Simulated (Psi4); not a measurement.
# BSiN2H5 (SMILES N[SiH]1BN1) at HSE06/cc-pVDZ

Aim: the vertical ionisation energy of BSiN2H5 at HSE06/cc-pVDZ, from 2 runs. 

The calculation is run with Psi4 1.11.

6 further runs of the same task are left out: 6 that didn't finish. Runs told in other sessions of the task aren't counted.

## 1. The system as given

BSiN2H5 has 9 atoms, charge 0, and is taken as a singlet. As SMILES, `N[SiH]1BN1`. The shape is that of a PBE0-D4/def2-TZVP optimisation. This is one conformer, not always the lowest.

Bond lengths: N1–Si2 1.702 Å, Si2–B3 1.914 Å, Si2–N4 1.755 Å, B3–N4 1.389 Å, N1–H5 1.006 Å, N1–H6 1.005 Å, Si2–H7 1.482 Å, B3–H8 1.190 Å, N4–H9 1.011 Å. Some angles: N1–Si2–B3 127.2°, N1–Si2–N4 121.8°, B3–Si2–N4 44.2°, Si2–B3–N4 61.8°, Si2–N4–B3 74.0°, N1–Si2–H7 105.5°, B3–Si2–H7 127.1°, N4–Si2–H7 113.4°, Si2–N1–H5 122.6°, Si2–N1–H6 123.2°.

## 2. A single-point energy at HSE06/cc-pVDZ

run_ase.py

```python
import numpy as np
from ase.calculators.psi4 import Psi4
from ase import Atoms

atoms = Atoms(['N', 'Si', 'B', 'N', 'H', 'H', 'H', 'H', 'H'], positions=[
    [-0.637800, 1.588100, 0.218200],
    [0.258900, 0.175500, 0.530500],
    [-0.233900, -1.625800, 0.110200],
    [0.650500, -0.971600, -0.738400],
    [-0.221300, 2.503300, 0.212900],
    [-1.561800, 1.577300, -0.177300],
    [1.441200, 0.620900, 1.305200],
    [-0.741300, -2.702400, 0.114400],
    [1.134000, -1.211600, -1.592900],
])
calc = Psi4(atoms=atoms, method='hse06', basis='cc-pVDZ', memory='2200MB', num_threads=1, charge=0, multiplicity=1, label='psi4-calc')
calc.psi4.set_options({'puream': True, 'e_convergence': 1e-09, 'd_convergence': 1e-08, 'scf_type': 'pk', 'dft_radial_points': 99, 'dft_spherical_points': 590})
atoms.calc = calc

print(f'energy: {atoms.get_potential_energy():.6f} eV')
```

The run is started by

```console
$ python run_ase.py
```

psi4-calc.dat:

```text
[...]
  Running in c1 symmetry.
[...]
  Nuclear repulsion =  149.962674332369971
[...]
  Multiplicity = 1
[...]
  Nalpha       = 19
  Nbeta        = 19
[...]
    Number of basis functions: 85
[...]
   @RKS iter   1:  -426.19090000535635   -5.55876e-03   1.12632e-02 DIIS/ADIIS
[...]
   @RKS iter  12:  -426.61789485387010   -6.70752e-12   3.52834e-09 DIIS
[...]
    Orbital Energies [Eh]
    ---------------------
    Doubly Occupied:
       1A    -66.261553     2A    -14.368728     3A    -14.355816
       4A     -6.765564     5A     -5.321194     6A     -3.656901
       7A     -3.654814     8A     -3.653196     9A     -0.872076
      10A     -0.848044    11A     -0.575296    12A     -0.497719
      13A     -0.482940    14A     -0.425136    15A     -0.375960
      16A     -0.335797    17A     -0.293506    18A     -0.269786
      19A     -0.221040
[...]
  @RKS Final Energy:  -426.61789485387010
   => Energetics <=
    Nuclear Repulsion Energy =            149.9626743323699714
    One-Electron Energy =                -884.2598734181286773
    Two-Electron Energy =                 338.9420460553199064
    DFT Exchange-Correlation Energy =     -31.2627418234312913
    Empirical Dispersion Energy =           0.0000000000000000
    VV10 Nonlocal Energy =                  0.0000000000000000
    Total Energy =                       -426.6178948538700979
[...]
 Multipole Moments:
 ------------------------------------------------------------------------------------
     Multipole            Electronic (a.u.)      Nuclear  (a.u.)        Total (a.u.)
 ------------------------------------------------------------------------------------
 L = 1.  Multiply by 2.5417464519 to convert [e a0] to [Debye]
 Dipole X            :          0.0374395            0.0213621            0.0588016
 Dipole Y            :         -1.8773296            2.4761916            0.5988619
 Dipole Z            :          0.0496764           -0.6704448           -0.6207684
 Magnitude           :                                                    0.8645499
[...]
```

The script printed:

```text
energy: -11608.864222 eV
```

Wall time 31 s (1 thread of Intel Xeon 6975P-C (Granite Rapids), shared host); peak memory 1.6 GiB.

## 3. The doublet cation: energy and gradient at UHSE06/cc-pVDZ

bh5n2si.xyz

```xyz
9
BH5N2Si
N     -0.637800     1.588100     0.218200
Si     0.258900     0.175500     0.530500
B     -0.233900    -1.625800     0.110200
N      0.650500    -0.971600    -0.738400
H     -0.221300     2.503300     0.212900
H     -1.561800     1.577300    -0.177300
H      1.441200     0.620900     1.305200
H     -0.741300    -2.702400     0.114400
H      1.134000    -1.211600    -1.592900
```

job.py

```python
import psi4

psi4.set_memory('2200 MB')
psi4.set_num_threads(1)
psi4.core.set_output_file('bh5n2si.out', False)

with open('bh5n2si.xyz') as f:
    atoms = ''.join(f.readlines()[2:])
geom = psi4.geometry('1 2\n' + atoms + 'symmetry c1')

psi4.set_options({
    'basis': 'cc-pVDZ',
    'reference': 'uks',
    'puream': True,
    'e_convergence': 1e-09,
    'd_convergence': 1e-08,
    'scf_type': 'pk',
    'dft_radial_points': 99,
    'dft_spherical_points': 590,
    'maxiter': 100,
})

e_tot, wfn = psi4.gradient("hse06", return_wfn=True)
psi4.oeprop(wfn, "MULLIKEN_CHARGES", "QUADRUPOLE", "WIBERG_LOWDIN_INDICES", title="HSE06")
print('gradient / Eh bohr^-1')
print(e_tot.np.round(6))
print(f'energy = {wfn.energy():.10f} Eh')
```

The run is started by

```console
$ python job.py
```

bh5n2si.out, cut to the lines that bear on the results:

```text
[...]
  Running in c1 symmetry.
[...]
  Nuclear repulsion =  149.962674332369971
[...]
  Multiplicity = 2
[...]
  Nalpha       = 19
  Nbeta        = 18
[...]
    Number of basis functions: 85
[...]
   @UKS iter   1:  -425.98247439536306    2.02867e-01   1.00544e-02 ADIIS/DIIS
[...]
   @UKS iter  17:  -426.30214217178758    1.19371e-12   2.82991e-09 DIIS
[...]
   @S^2 Observed:                7.593985446E-01
[...]
  @UKS Final Energy:  -426.30214217178758
   => Energetics <=
    Nuclear Repulsion Energy =            149.9626743323699714
    One-Electron Energy =                -874.8788127886607526
    Two-Electron Energy =                 329.6096366387794774
    DFT Exchange-Correlation Energy =     -30.9956403542762580
    Empirical Dispersion Energy =           0.0000000000000000
    VV10 Nonlocal Energy =                  0.0000000000000000
    Total Energy =                       -426.3021421717875796
  UHF NO Occupations:
  HONO-2 :   17  A 1.9996290
  HONO-1 :   18  A 1.9961998
[...]
  -Total Gradient:
     Atom            X                  Y                   Z
    ------   -----------------  -----------------  -----------------
       1        0.003982153222     0.017883404312     0.008805068420
       2       -0.037114759860    -0.062308555225    -0.013183711671
       3       -0.019595856466     0.035396830872     0.055129728639
       4        0.042093171685     0.026258209214    -0.040847828051
       5       -0.003450229376    -0.013626130220    -0.011808097392
       6        0.011200595866    -0.002053332004     0.008926821292
       7        0.001142953512     0.004422029595    -0.003952430493
       8        0.006898733564    -0.000547818449    -0.013177908171
       9       -0.005150049394    -0.005418577868     0.010101108811
[...]
 Multipole Moments:
 ------------------------------------------------------------------------------------
[...]
```

Standard output:

```text
gradient / Eh bohr^-1
[[ 0.003982  0.017883  0.008805]
 [-0.037115 -0.062309 -0.013184]
 [-0.019596  0.035397  0.05513 ]
 [ 0.042093  0.026258 -0.040848]
 [-0.00345  -0.013626 -0.011808]
 [ 0.011201 -0.002053  0.008927]
 [ 0.001143  0.004422 -0.003952]
 [ 0.006899 -0.000548 -0.013178]
 [-0.00515  -0.005419  0.010101]]
energy = -426.3021421718 Eh
```

Wall time 68 s (1 thread of Intel Xeon 6975P-C (Granite Rapids), shared host); peak memory 1.5 GiB.

## 4. What came out

At HSE06/cc-pVDZ:

| quantity | value |
| --- | --- |
| singlet BSiN2H5: total energy | -426.61789 Eh |
| singlet BSiN2H5: dipole moment | 2.20 D |
| singlet BSiN2H5: HOMO energy | -6.01 eV |
| singlet BSiN2H5: LUMO energy | -0.21 eV |
| singlet BSiN2H5: HOMO–LUMO gap | 5.81 eV |
| doublet cation: total energy | -426.30214 Eh |
| doublet cation: HOMO energy (highest over α and β) | -13.19 eV |
| doublet cation: LUMO energy (lowest over α and β) | -11.14 eV |
| doublet cation: ⟨S²⟩ | 0.759 |
| doublet cation: largest force on an atom | 3.790 eV/Å |
| vertical ionisation energy (to the doublet cation) | 8.592 eV |

What this shows: Removing an electron at fixed nuclei costs 8.59 eV (829 kJ/mol). The negative HOMO energy of the first species, 6.01 eV, lies 2.58 eV below that difference.
